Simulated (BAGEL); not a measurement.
# HF/6-31G(d) (density fitting with qzvpp-jkfit, spherical functions) run of TiHOF3 (SMILES [OH][Ti]([F])([F])[F])

What is the vertical ionisation energy of TiHOF3 at HF/6-31G* (density fitting with qzvpp-jkfit, spherical functions)? 

The calculation is run with BAGEL 1.2.2.

5 further runs of the same task are left out: 5 that didn't finish.

## (1) The structure to begin with

The species is TiHOF3 (6 atoms), meant as a singlet with charge 0. As SMILES, `[OH][Ti]([F])([F])[F]`. The shape is that of a PBE0-D4/def2-TZVP optimisation.

Bond lengths: O1–Ti2 1.762 Å, Ti2–F3 1.749 Å, Ti2–F4 1.750 Å, Ti2–F5 1.750 Å, O1–H6 0.957 Å. Angles: O1–Ti2–F3 109.1°, O1–Ti2–F4 109.8°, O1–Ti2–F5 109.8°, F3–Ti2–F4 110.1°, F3–Ti2–F5 110.1°, F4–Ti2–F5 107.8°, Ti2–O1–H6 142.9°.

## (2) A single-point energy at HF/6-31G(d) (density fitting with qzvpp-jkfit, spherical functions)

Input file job.json:

```json
{ "bagel": [

{
  "title": "molecule",
  "basis": "6-31gs.json",
  "df_basis": "qzvpp-jkfit",
  "angstrom": true,
  "geometry": [
    { "atom": "O", "xyz": [      -0.850000,       0.554100,       0.860000 ] },
    { "atom": "Ti", "xyz": [       0.347100,      -0.222700,      -0.172700 ] },
    { "atom": "F", "xyz": [       1.621000,      -0.884700,       0.826900 ] },
    { "atom": "F", "xyz": [      -0.409700,      -1.495500,      -1.105300 ] },
    { "atom": "F", "xyz": [       1.008200,       0.944500,      -1.296700 ] },
    { "atom": "H", "xyz": [      -1.674500,       1.040400,       0.841700 ] }
  ]
},

{
  "title": "hf"
},

{
  "title": "print",
  "file": "orbitals.molden",
  "orbitals": true
}

]}
```

The basis set 6-31G* is read from a file made from the Basis Set Exchange's data (not shown).

On the command line:

```bash
$ BAGEL_NUM_THREADS=1 BAGEL job.json > job.out
```

Output:

```text
* using 1 threads per process

  ===============================================================
  ===============================================================

  *** Geometry ***

  { "atom" : "O", "xyz" : [     -1.606267,      1.047097,      1.625164 ] },
  { "atom" : "Ti", "xyz" : [      0.655924,     -0.420842,     -0.326356 ] },
  { "atom" : "F", "xyz" : [      3.063246,     -1.671841,      1.562615 ] },
  { "atom" : "F", "xyz" : [     -0.774221,     -2.826085,     -2.088714 ] },
  { "atom" : "F", "xyz" : [      1.905222,      1.784846,     -2.450408 ] },
  { "atom" : "H", "xyz" : [     -3.164346,      1.966071,      1.590582 ] },

  Number of auxiliary basis functions:      590

  Since a DF basis is specified, we compute 2- and 3-index integrals:
    o Being stored without compression. Storage requirement is 0.040 GB

  Number of basis functions:       92
  Number of electrons      :       58

    * METHOD: MOLECULE                             0.43

  *** RHF ***

  === Nuclear Repulsion ===
   330.3233350478

      * DIIS with orbital gradients will be used.

  === RHF iteration (6-31gs.json) ===
      0      -1221.68445752          0.03115295           0.12
      1      -1221.43526077          0.04480682           0.12
      2      -1222.34322020          0.00272842           0.12
      3      -1222.34873442          0.00052611           0.12
      4      -1222.34902364          0.00015684           0.12
      5      -1222.34906439          0.00006968           0.12
      6      -1222.34907193          0.00003294           0.12
      7      -1222.34907371          0.00001060           0.12
      8      -1222.34907392          0.00000387           0.12
      9      -1222.34907393          0.00000113           0.11
     10      -1222.34907394          0.00000043           0.12
     11      -1222.34907394          0.00000017           0.12
     12      -1222.34907394          0.00000007           0.12
     13      -1222.34907394          0.00000003           0.12
     14      -1222.34907394          0.00000001           0.12
     15      -1222.34907394          0.00000001           0.12
    * SCF iteration converged.

    * Permanent dipole moment:
           (    0.860015,    -0.521724,    -0.192469) a.u.

    * METHOD: HF                                   2.16

    * METHOD: PRINT                                0.02

  ===============================================================
```

Run time: 2.8 s. Hardware: 1 thread of Arm Neoverse V1, shared host; peak memory 0.16 GiB.

## (3) The doublet cation at the same level

Input file hf.json:

```json
{ "bagel" : [

{
  "title" : "molecule",
  "basis" : "6-31gs.json",
  "df_basis" : "qzvpp-jkfit",
  "angstrom" : "true",
  "geometry" : [
    { "atom" : "O", "xyz" : [      -0.850000,       0.554100,       0.860000 ] },
    { "atom" : "Ti", "xyz" : [       0.347100,      -0.222700,      -0.172700 ] },
    { "atom" : "F", "xyz" : [       1.621000,      -0.884700,       0.826900 ] },
    { "atom" : "F", "xyz" : [      -0.409700,      -1.495500,      -1.105300 ] },
    { "atom" : "F", "xyz" : [       1.008200,       0.944500,      -1.296700 ] },
    { "atom" : "H", "xyz" : [      -1.674500,       1.040400,       0.841700 ] }
  ]
},

{ "title" : "uhf", "charge" : 1, "nopen" : 1 },

{ "title" : "print", "file" : "orbitals.molden", "orbitals" : "true" }

]}
```

The basis set 6-31G* is read from a file made from the Basis Set Exchange's data (not shown).

On the command line:

```bash
$ BAGEL_NUM_THREADS=1 BAGEL hf.json > hf.out
```

Output:

```text
* using 1 threads per process

  ===============================================================
  ===============================================================

  *** Geometry ***

  { "atom" : "O", "xyz" : [     -1.606267,      1.047097,      1.625164 ] },
  { "atom" : "Ti", "xyz" : [      0.655924,     -0.420842,     -0.326356 ] },
  { "atom" : "F", "xyz" : [      3.063246,     -1.671841,      1.562615 ] },
  { "atom" : "F", "xyz" : [     -0.774221,     -2.826085,     -2.088714 ] },
  { "atom" : "F", "xyz" : [      1.905222,      1.784846,     -2.450408 ] },
  { "atom" : "H", "xyz" : [     -3.164346,      1.966071,      1.590582 ] },

  Number of auxiliary basis functions:      590

  Since a DF basis is specified, we compute 2- and 3-index integrals:
    o Being stored without compression. Storage requirement is 0.040 GB

  Number of basis functions:       92
  Number of electrons      :       58

    * METHOD: MOLECULE                             0.43

  *** Open-shell HF ***

  === Nuclear Repulsion ===
   330.3233350478

      * DIIS with orbital gradients will be used.

  === UHF iteration (6-31gs.json) ===
      0      -1221.31815397          0.05723551           0.23
      1      -1220.58279362          0.11223977           0.22
      2      -1221.08001074          0.07054649           0.23
      3      -1221.90607070          0.00667941           0.23
      4      -1221.91448162          0.00144642           0.22
      5      -1221.91509218          0.00048932           0.22
      6      -1221.91520872          0.00019218           0.22
      7      -1221.91523238          0.00010059           0.22
      8      -1221.91523743          0.00004770           0.23
      9      -1221.91523935          0.00001518           0.23
     10      -1221.91523953          0.00000330           0.23
     11      -1221.91523957          0.00000150           0.23
     12      -1221.91523958          0.00000091           0.23
     13      -1221.91523959          0.00000045           0.23
     14      -1221.91523960          0.00000023           0.23
     15      -1221.91523960          0.00000015           0.24
     16      -1221.91523960          0.00000011           0.23
     17      -1221.91523960          0.00000009           0.23
     18      -1221.91523960          0.00000009           0.23
     19      -1221.91523960          0.00000008           0.23
     20      -1221.91523960          0.00000008           0.23
     21      -1221.91523960          0.00000007           0.23
     22      -1221.91523960          0.00000006           0.23
     23      -1221.91523960          0.00000004           0.22
     24      -1221.91523960          0.00000002           0.22
     25      -1221.91523960          0.00000001           0.22
    * SCF iteration converged.

    * S^2 (UHF) is 0.7563

    * Permanent dipole moment:
           (    2.380077,    -1.500396,    -1.400289) a.u.

    * METHOD: UHF                                  6.21

    * METHOD: PRINT                                0.02

  ===============================================================
```

It took 6.9 s on 1 thread of Arm Neoverse V1, shared host; peak memory 0.16 GiB.

## (4) Summary of results

Level: HF/6-31G* (density fitting with qzvpp-jkfit, spherical functions).

| quantity | value |
| --- | --- |
| singlet TiHOF3: total energy | -1222.34907 Eh |
| singlet TiHOF3: dipole moment | 2.60 D |
| singlet TiHOF3: HOMO energy | -14.90 eV |
| singlet TiHOF3: LUMO energy | 1.81 eV |
| singlet TiHOF3: HOMO–LUMO gap | 16.71 eV |
| doublet cation: total energy | -1221.91524 Eh |
| doublet cation: ⟨S²⟩ | 0.756 |
| vertical ionisation energy (to the doublet cation) | 11.805 eV |

In words: The vertical ionisation energy comes to 11.81 eV (1139 kJ/mol). The negative HOMO energy of the first species, 14.90 eV, lies 3.10 eV above that difference.
